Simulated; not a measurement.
# BeB: one candidate structure, part 3 of 3

Where does BeB go from the start given, ScGa type (Cmcm, No. 63)?

DFT PBE, scalar-relativistic, plane waves, PAW. Earlier steps stand in the parts before.

### 4 The relaxation (candidate A)

input.yaml

```yaml
crystal:
  lattice:
    - [1.5216961574, -3.3196722317, 0.0]
    - [1.5216961574, 3.3196722317, 0.0]
    - [0.0, 0.0, 2.9276954401]
  atoms:
    - { symbol: Be, position: [0.862531227, 0.137468773, 0.25] }
    - { symbol: Be, position: [0.137468773, 0.862531227, 0.75] }
    - { symbol: B, position: [0.5622370483, 0.4377629517, 0.25] }
    - { symbol: B, position: [0.4377629517, 0.5622370483, 0.75] }
basis:
  ecutwfc: 420
kpoints:
  mp_grid: { grid: [16, 16, 16] }
hamiltonian:
  xc: pbe
scf:
  occupations: { method: gaussian, width: 0.1 }
output:
  forces: true
  stress: true
  eigenvalues: true
relax:
  adjacent_minimum: "off"
  f_tol: 0.01
  max_steps: 80
  cell: { stress_tol: 0.05 }
```

Command:

```console
> dft run input.yaml --threads 1 --pin off --max-ram 2560MiB --backend cpu --events-out ev --progress --plain --runs-dir out
```

What it wrote, shortened:

```text
Warning: RAYON_NUM_THREADS=1 ignored (pool sized by the plan → 1); use --threads N
[...]
Pseudopotentials: kind: paw
Pseudopotential: Be, paw, valence charge 2, recommended cutoff 420 eV (normal), Be.paw
Pseudopotential: B, paw, valence charge 3, recommended cutoff 420 eV (normal), B.paw
Functional definition: PBE
[...]
Crystal: 4 atoms, lattice volume = 29.579 Å³
[...]
  cell:  # Å, volume = 29.4210 Å³
    - [1.4974865809800217, -3.361929303575311, 0.0]
    - [1.4974865809800217, 3.361929303575311, 0.0]
    - [0.0, 0.0, 2.9219697073915167]
  atoms:
    - { symbol: Be, position: [0.8584462381191422, 0.14155376188085783, 0.25] }
    - { symbol: Be, position: [0.14155376188085783, 0.8584462381191422, 0.75] }
    - { symbol: B, position: [0.5628511754038354, 0.43714882459616455, 0.25] }
    - { symbol: B, position: [0.43714882459616455, 0.5628511754038354, 0.75] }
```

Run time: 36 s. Hardware: 1 thread of Intel Xeon 6975P-C (Granite Rapids), shared host; peak memory 0.54 GiB.

Relaxation path:

| step | E - E(step 1) (eV/cell) | largest force component (eV/Å) | pressure (GPa) | volume (Å³) |
| --- | --- | --- | --- | --- |
| 1 | 0.0000 | 0.2210 | 0.02 | 29.58 |
| 2 | -0.0120 | 0.1481 | 0.21 | 29.44 |
| 3 | -0.0144 | 0.0306 | 0.19 | 29.40 |
| 4 | -0.0149 | 0.0102 | 0.04 | 29.42 |
| 5 | -0.0149 | 0.0044 | 0.02 | 29.42 |
| 6 | -0.0148 | 0.0044 | 0.01 | 29.42 |

Step 1 is the start. Step 6 repeats the geometry before it on a plane-wave basis chosen anew for that cell, so its energy need not be comparable with the rows above.

Lengths and angles in the start's conventional setting:

|  | before | after | change |
| --- | --- | --- | --- |
| a (Å) | 3.043 | 2.995 | -1.6 % |
| b (Å) | 6.639 | 6.724 | +1.3 % |
| c (Å) | 2.928 | 2.922 | -0.2 % |
| volume (Å³/atom) | 7.39 | 7.36 | -0.5 % |
| shortest distance (Å) | 1.681 | 1.688 | +0.4 % |
| space group (0.01 Å) | Cmcm | Cmcm | same |

The run keeps the 8 symmetry operations of the start, so it could not have lowered the symmetry.

### 5 Results

What follows sums up all 3 parts.

Formation energies count from the elements, computed with the same settings in runs not shown here.

Rows marked E are candidates relaxed earlier by the same steps.

| candidate | start | space group at the end | atoms | volume (Å³/atom) | energy above the lowest (meV/atom) | gap on the mesh (eV) | formation energy (eV/atom) |
| --- | --- | --- | --- | --- | --- | --- | --- |
| A | ScGa type (Cmcm, No. 63) | Cmcm | 4 | 7.36 | 0.0 | 0.00 | +0.071 |
| E2 | tungsten carbide type (P-6m2, No. 187) | P-6m2 | 2 | 7.70 | 100.1 | 0.00 | +0.171 |
| E1 | NaTl (B32) type (Fd-3m, No. 227) | Fd-3m | 4 | 6.94 | 891.3 | 0.00 | +0.962 |

A (Cmcm) is lowest, 100 meV/atom under E2. The ranking holds among these candidates alone. The lowest formation energy here, +0.07 eV/atom, is positive, so the elements lie lower than the structures tried; another structure of the compound can lie lower.
